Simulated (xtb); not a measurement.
# GFN2-xTB run of C5H8 (trans-1,3-Pentadiene)

What is the electronic atomisation energy of C5H8 (trans-1,3-Pentadiene) at GFN2-xTB? 

Program for the calculation: xtb 6.7.1.

5 further runs of the same task are left out: 5 set aside as unsound or not needed.

### 1 The structure to begin with

C5H8: 13 atoms, total charge 0, spin state singlet. As SMILES, `C=C/C=C/C`. The coordinates come from a GFN2-xTB relaxation. This is one conformer, not always the lowest.

Bond lengths: C1–C2 1.329 Å, C2–C3 1.444 Å, C3–C4 1.333 Å, C4–C5 1.495 Å, C1–H6 1.078 Å, C1–H7 1.076 Å, C2–H8 1.083 Å, C3–H9 1.083 Å, C4–H10 1.082 Å, C5–H11 1.090 Å, C5–H12 1.090 Å, C5–H13 1.086 Å. Some angles: C1–C2–C3 123.8°, C2–C3–C4 123.9°, C3–C4–C5 123.9°, C1–C2–H8 120.1°, C3–C2–H8 116.1°, C2–C1–H6 121.4°, C2–C1–H7 122.2°, C2–C3–H9 116.3°, C4–C3–H9 119.8°, C3–C4–H10 119.4°.

### 2 Energy and forces at GFN2-xTB

Contents of coord:

```
$coord
     -1.633951693658      3.766847776000     -2.837763926828  c
     -0.816550658451      2.713778995791     -0.708628399473  c
     -0.140482240105      0.080218873990     -0.479536901385  c
      0.670304753666     -0.980011968231      1.656061489316  c
      1.365497200393     -3.708511930533      1.894601618027  c
     -1.837928731550      2.682239466771     -4.549534542298  h
     -2.124089958602      5.737416384238     -2.952111254629  h
     -0.624781251324      3.842663588120      0.987268516549  h
     -0.321499105583     -1.053862465181     -2.172637022743  h
      0.845728029815      0.164803015329      3.341016891077  h
     -0.255755533707     -4.905407766087      1.470169130436  h
      2.856283242849     -4.194606181571      0.559944747988  h
      2.017207048993     -4.145548891375      3.791187448485  h
$end
```

Command:

```
$ xtb coord --grad --json -c 0 --gfn 2 > out.txt 2> xtb.err
```

The program printed:

```text
* xtb version 6.7.1
[...]
          :  # basis functions                  28          :
[...]
          :  # electrons                        28          :
[...]
          :  Hamiltonian                  GFN2-xTB          :
[...]
          :  net charge                          0          :
          :  unpaired electrons                  0          :
[...]
   *** convergence criteria satisfied after 10 iterations ***
[...]
         ::                     SUMMARY                     ::
         :::::::::::::::::::::::::::::::::::::::::::::::::::::
         :: total energy             -14.722077607775 Eh    ::
         :: gradient norm              0.000574439039 Eh/a0 ::
         :: HOMO-LUMO gap              3.631256926044 eV    ::
         ::.................................................::
         :: SCC energy               -15.002374062859 Eh    ::
         :: -> isotropic ES            0.002479881001 Eh    ::
         :: -> anisotropic ES          0.003720757543 Eh    ::
         :: -> anisotropic XC          0.012792910672 Eh    ::
         :: -> dispersion             -0.006354232284 Eh    ::
         :: repulsion energy           0.280296455085 Eh    ::
         :: add. restraining           0.000000000000 Eh    ::
         :: total charge              -0.000000000000 e     ::
         :::::::::::::::::::::::::::::::::::::::::::::::::::::
[...]
        14        2.0000           -0.3739679             -10.1762 (HOMO)
        15                         -0.2405217              -6.5449 (LUMO)
[...]
          | TOTAL ENERGY              -14.722077607775 Eh   |
          | GRADIENT NORM               0.000574439039 Eh/α |
          | HOMO-LUMO GAP               3.631256926044 eV   |
           -------------------------------------------------
[...]
```

Standard error:

```text
normal termination of xtb
```

Run time: 0.1 s. Hardware: 1 thread of AMD EPYC 7R43 (Zen 3), shared host.

### 3 The C atom: the energy at GFN2-xTB

Contents of input.inp:

```
$chrg 0
$spin 2
$end
```

Contents of geom.xyz:

```xyz
1
trans-1,3-Pentadiene
C      0.000000     0.000000     0.000000
```

Command:

```
$ xtb geom.xyz --scc --input input.inp --parallel 1 | tee out.txt
```

The program printed:

```text
* xtb version 6.7.1
[...]
          :  # basis functions                   4          :
[...]
          :  # electrons                         4          :
[...]
          :  Hamiltonian                  GFN2-xTB          :
[...]
          :  net charge                          0          :
          :  unpaired electrons                  2          :
[...]
   *** convergence criteria satisfied after 45 iterations ***
[...]
         ::                     SUMMARY                     ::
         :::::::::::::::::::::::::::::::::::::::::::::::::::::
         :: total energy              -1.793296371365 Eh    ::
         :: gradient norm              0.000000000000 Eh/a0 ::
         :: HOMO-LUMO gap              0.000000000000 eV    ::
         ::.................................................::
         :: SCC energy                -1.793296371365 Eh    ::
         :: -> isotropic ES           -0.025000000000 Eh    ::
         :: -> anisotropic ES          0.000000000000 Eh    ::
         :: -> anisotropic XC          0.000000000000 Eh    ::
         :: -> dispersion              0.000000000000 Eh    ::
         :: repulsion energy           0.000000000000 Eh    ::
         :: add. restraining           0.000000000000 Eh    ::
         :: total charge               0.000000000000 e     ::
         :::::::::::::::::::::::::::::::::::::::::::::::::::::
[...]
         3        0.6667           -0.4732266             -12.8772 (HOMO)
         4        0.6667           -0.4732266             -12.8772 (LUMO)
[...]
          | TOTAL ENERGY               -1.793296371365 Eh   |
          | GRADIENT NORM               0.000000000000 Eh/α |
          | HOMO-LUMO GAP               0.000000000000 eV   |
           -------------------------------------------------
[...]
```

Standard error:

```text
normal termination of xtb
```

It took 0.074 s on 1 thread of AMD EPYC 7R43 (Zen 3), shared host.

### 4 The H atom: a single-point energy at GFN2-xTB

Contents of struc.tmol:

```
$coord
      0.000000000000      0.000000000000      0.000000000000  h
$end
```

Run the same way, it converges to -0.39348 Eh (log not shown).

### 5 Results

Level: GFN2-xTB.

| quantity | value |
| --- | --- |
| molecule: total energy | -14.72208 Eh |
| molecule: dipole moment | 0.65 D |
| molecule: HOMO energy | -10.18 eV |
| molecule: LUMO energy | -6.54 eV |
| molecule: HOMO–LUMO gap | 3.63 eV |
| molecule: dispersion energy | -16.68 kJ/mol |
| molecule: largest force on an atom | 0.012 eV/Å |
| molecule: mean polarisability (D4 model) | 61.9 bohr³ |
| C atom: total energy | -1.79330 Eh |
| C atom: dipole moment | 0.00 D |
| C atom: HOMO energy (partly filled) | -12.88 eV |
| C atom: LUMO energy | -12.88 eV |
| C atom: mean polarisability (D4 model) | 12.3 bohr³ |
| H atom: total energy | -0.39348 Eh |
| H atom: dipole moment | 0.00 D |
| H atom: HOMO energy (partly filled) | -10.71 eV |
| H atom: mean polarisability (D4 model) | 5.0 bohr³ |
| electronic atomisation energy | 70.960 eV |

What this shows: The method runs without spin polarisation, so open shells lack the exchange term that lowers high spin: such energies come out too high. Taking the molecule apart into free atoms costs 70.96 eV (1636 kcal/mol), before zero-point energy and without spin-orbit coupling. Tight-binding and semi-empirical models aren't fitted to free atoms, so this value can be far from the true one.
